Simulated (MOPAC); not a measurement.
**MNDO (photon energies (0) eV) run of GeSiNH6Cl (SMILES Cl[SiH2][NH][GeH3])**

What is the energy change on altering one bond length of GeSiNH6Cl at MNDO (photon energies (0) eV)? 

The calculation is run with MOPAC 23.2.5.

5 further runs of the same task are left out: 3 that didn't finish, 2 set aside as unsound or not needed.

### 1 Starting point

GeSiNH6Cl: 10 atoms, total charge 0, spin state singlet. SMILES: `Cl[SiH2][NH][GeH3]`. The shape comes from a force field and isn't a relaxed structure. This is one conformer, not always the lowest.

Bond lengths: Cl1–Si2 2.056 Å, Si2–N3 1.780 Å, N3–Ge4 1.897 Å, Si2–H5 1.468 Å, Si2–H6 1.471 Å, N3–H7 0.989 Å, Ge4–H8 1.524 Å, Ge4–H9 1.533 Å, Ge4–H10 1.621 Å. Some angles: Cl1–Si2–N3 107.7°, Si2–N3–Ge4 106.6°, Cl1–Si2–H5 108.4°, Cl1–Si2–H6 110.5°, N3–Si2–H5 110.4°, N3–Si2–H6 110.1°, Si2–N3–H7 109.4°, Ge4–N3–H7 108.7°, N3–Ge4–H8 112.2°, N3–Ge4–H9 110.4°.

### 2 The response to a field at MNDO (photon energies (0) eV)

job.mop

```
MNDO POLAR(E=(0.0)) 1SCF SYMMETRY SINGLET THREADS=1 AUX(PRECISION=6)
job ClGeH6NSi

Cl
Si 1 r2
N 2 r3 1 a3
Ge 3 r4 2 a4 1 d4
H 2 r5 3 a5 4 d5
H 2 r6 5 a6 3 d6
H 3 r7 2 a7 5 d7
H 4 r8 3 a8 7 d8
H 4 r9 8 a9 3 d9
H 4 r10 8 a10 9 d10

r2 2.056244
r3 1.780490
a3 107.656520
r4 1.897116
a4 106.599820
d4 177.048630
r5 1.467941
a5 110.402110
d5 58.918020
r6 1.471022
a6 109.747540
d6 121.528010
r7 0.989408
a7 109.401200
d7 176.320850
r8 1.524106
a8 112.150860
d8 -176.290350
r9 1.532523
a9 111.891190
d9 124.739170
r10 1.621301
a10 110.016000
d10 116.892910
```

Command:

```console
$ mopac job.mop
```

job.out (excerpt; [...] marks lines left out):

```text
MOPAC v23.2.5
MNDO CALCULATION RESULTS
[...]
           Empirical Formula: H6 N Cl Si Ge  =    10 atoms
      MOLECULAR POINT GROUP   :   C1
[...]
     SCF FIELD WAS ACHIEVED
[...]
          FINAL HEAT OF FORMATION =        -37.78428 KCAL/MOL =    -158.08943 KJ/MOL
          COSMO AREA              =        145.86 SQUARE ANGSTROMS
          COSMO VOLUME            =        142.76 CUBIC ANGSTROMS
          IONIZATION POTENTIAL    =         10.616998 EV
          HOMO LUMO ENERGIES (EV) =        -10.617  0.227
          NO. OF FILLED LEVELS    =         13
          MOLECULAR WEIGHT        =        156.1826         POINT GROUP:  C1
[...]
                             CARTESIAN COORDINATES
   1   Cl        0.000000000     0.000000000     0.000000000
   2   Si        2.056244000     0.000000000     0.000000000
   3    N        2.596284472     1.696614549     0.000000000
   4   Ge        4.490779967     1.662359646     0.093608430
   5    H        2.519164068    -0.684382087     1.213332992
   6    H        2.572006582    -0.694451058    -1.189803518
   7    H        2.327885508     2.126957710    -0.849526310
   8    H        4.991737674     0.932247332     1.334123035
   9    H        5.056950450     3.083338008    -0.000721976
  10    H        5.004864888     0.902381746    -1.243091692
           Empirical Formula: H6 N Cl Si Ge  =    10 atoms
[...]
              NET ATOMIC CHARGES AND DIPOLE CONTRIBUTIONS
  ATOM NO.   TYPE          CHARGE      No. of ELECS.   s-Pop       p-Pop
    1         Cl          -0.479078        7.4791     1.98456     5.49452
    2         Si           1.440617        2.5594     1.04188     1.51751
    3          N          -0.894156        5.8942     1.67488     4.21928
    4         Ge           1.568216        2.4318     0.88374     1.54804
    5          H          -0.296465        1.2965     1.29647
    6          H          -0.318075        1.3181     1.31807
    7          H           0.114275        0.8857     0.88573
    8          H          -0.373134        1.3731     1.37313
    9          H          -0.373419        1.3734     1.37342
   10          H          -0.388782        1.3888     1.38878
 DIPOLE           X         Y         Z       TOTAL
 POINT-CHG.     3.303    -0.448     0.260     3.343
 HYBRID        -0.302     0.137    -0.749     0.819
 SUM            3.000    -0.311    -0.489     3.056
[...]
 * JOB ENDED NORMALLY *
[...]
```

It took 0.04 s on 1 thread of Arm Neoverse N1, shared host.

### 3 The distorted shape

job.mop

```
MNDO POLAR(E=(0.0)) SYMMETRY 1SCF AUX(PRECISION=6) THREADS=1
ClGeH6NSi, MNDO

Cl
Si 1 r2
N 2 r3 1 a3
Ge 3 r4 2 a4 1 d4
H 2 r5 3 a5 4 d5
H 2 r6 5 a6 3 d6
H 3 r7 2 a7 5 d7
H 4 r8 3 a8 7 d8
H 4 r9 8 a9 5 d9
H 4 r10 9 a10 8 d10

r2 2.056244
r3 1.780490
a3 107.656520
r4 1.897116
a4 106.599820
d4 177.048630
r5 1.467941
a5 110.402110
d5 58.918020
r6 1.471022
a6 109.747540
d6 121.528010
r7 0.989408
a7 109.401200
d7 176.320850
r8 1.677000
a8 112.150860
d8 -176.290340
r9 1.532523
a9 111.891190
d9 153.656600
r10 1.621301
a10 105.470300
d10 -119.601110
```

Command:

```console
$ mopac job.mop
```

job.out (excerpt; [...] marks lines left out):

```text
MOPAC v23.2.5
MNDO CALCULATION RESULTS
[...]
           Empirical Formula: H6 N Cl Si Ge  =    10 atoms
      MOLECULAR POINT GROUP   :   C1
[...]
     SCF FIELD WAS ACHIEVED
[...]
          FINAL HEAT OF FORMATION =        -32.23096 KCAL/MOL =    -134.85432 KJ/MOL
          COSMO AREA              =        146.23 SQUARE ANGSTROMS
          COSMO VOLUME            =        143.10 CUBIC ANGSTROMS
          IONIZATION POTENTIAL    =         10.639210 EV
          HOMO LUMO ENERGIES (EV) =        -10.639  0.205
          NO. OF FILLED LEVELS    =         13
          MOLECULAR WEIGHT        =        156.1826         POINT GROUP:  C1
[...]
              NET ATOMIC CHARGES AND DIPOLE CONTRIBUTIONS
  ATOM NO.   TYPE          CHARGE      No. of ELECS.   s-Pop       p-Pop
    1         Cl          -0.478518        7.4785     1.98456     5.49395
    2         Si           1.440326        2.5597     1.04201     1.51767
    3          N          -0.892438        5.8924     1.67516     4.21727
    4         Ge           1.529179        2.4708     0.90642     1.56440
    5          H          -0.295347        1.2953     1.29535
    6          H          -0.317945        1.3179     1.31795
    7          H           0.114580        0.8854     0.88542
    8          H          -0.342101        1.3421     1.34210
    9          H          -0.371207        1.3712     1.37121
   10          H          -0.386530        1.3865     1.38653
 DIPOLE           X         Y         Z       TOTAL
 POINT-CHG.     3.267    -0.445     0.228     3.305
 HYBRID        -0.335     0.205    -0.852     0.938
 SUM            2.932    -0.240    -0.624     3.008
[...]
          CARTESIAN COORDINATES
    NO.       ATOM         X         Y         Z
     1        Cl       -2.9866    0.2043    0.0366
     2        Si       -1.0897   -0.5842   -0.0532
     3         N        0.0623    0.7720    0.0075
     4        Ge        1.7988    0.0081    0.0165
     5         H       -0.9007   -1.4684    1.1033
     6         H       -0.9067   -1.3473   -1.2974
     7         H       -0.0374    1.3247   -0.8071
     8         H        2.0267   -1.0290    1.3144
     9         H        2.8667    1.1062   -0.0318
    10         H        1.9519   -0.8055   -1.3775
[...]
 * JOB ENDED NORMALLY *
[...]
```

Run time: 0.04 s. Hardware: 1 thread of Arm Neoverse N1, shared host.

### 4 Outcome

At MNDO (photon energies (0) eV):

```
                                                          quantity           value
                                        first shape: dipole moment          3.06 D
                                          first shape: HOMO energy       -10.62 eV
                                          first shape: LUMO energy         0.23 eV
                                        first shape: HOMO–LUMO gap        10.84 eV
                                    first shape: heat of formation  -37.8 kcal/mol
                           first shape: mean static polarisability      42.2 bohr³
                                    distorted shape: dipole moment          3.01 D
                                      distorted shape: HOMO energy       -10.64 eV
                                      distorted shape: LUMO energy         0.20 eV
                                    distorted shape: HOMO–LUMO gap        10.84 eV
                                distorted shape: heat of formation  -32.2 kcal/mol
                       distorted shape: mean static polarisability      42.8 bohr³
energy change with the Ge4–H8 bond stretched from 1.524 to 1.677 Å        0.241 eV
```

In words: With the Ge4–H8 bond stretched from 1.524 to 1.677 Å the energy rises by 0.24 eV (5.6 kcal/mol). The first shape isn't relaxed at this level, so the change isn't measured from a minimum.
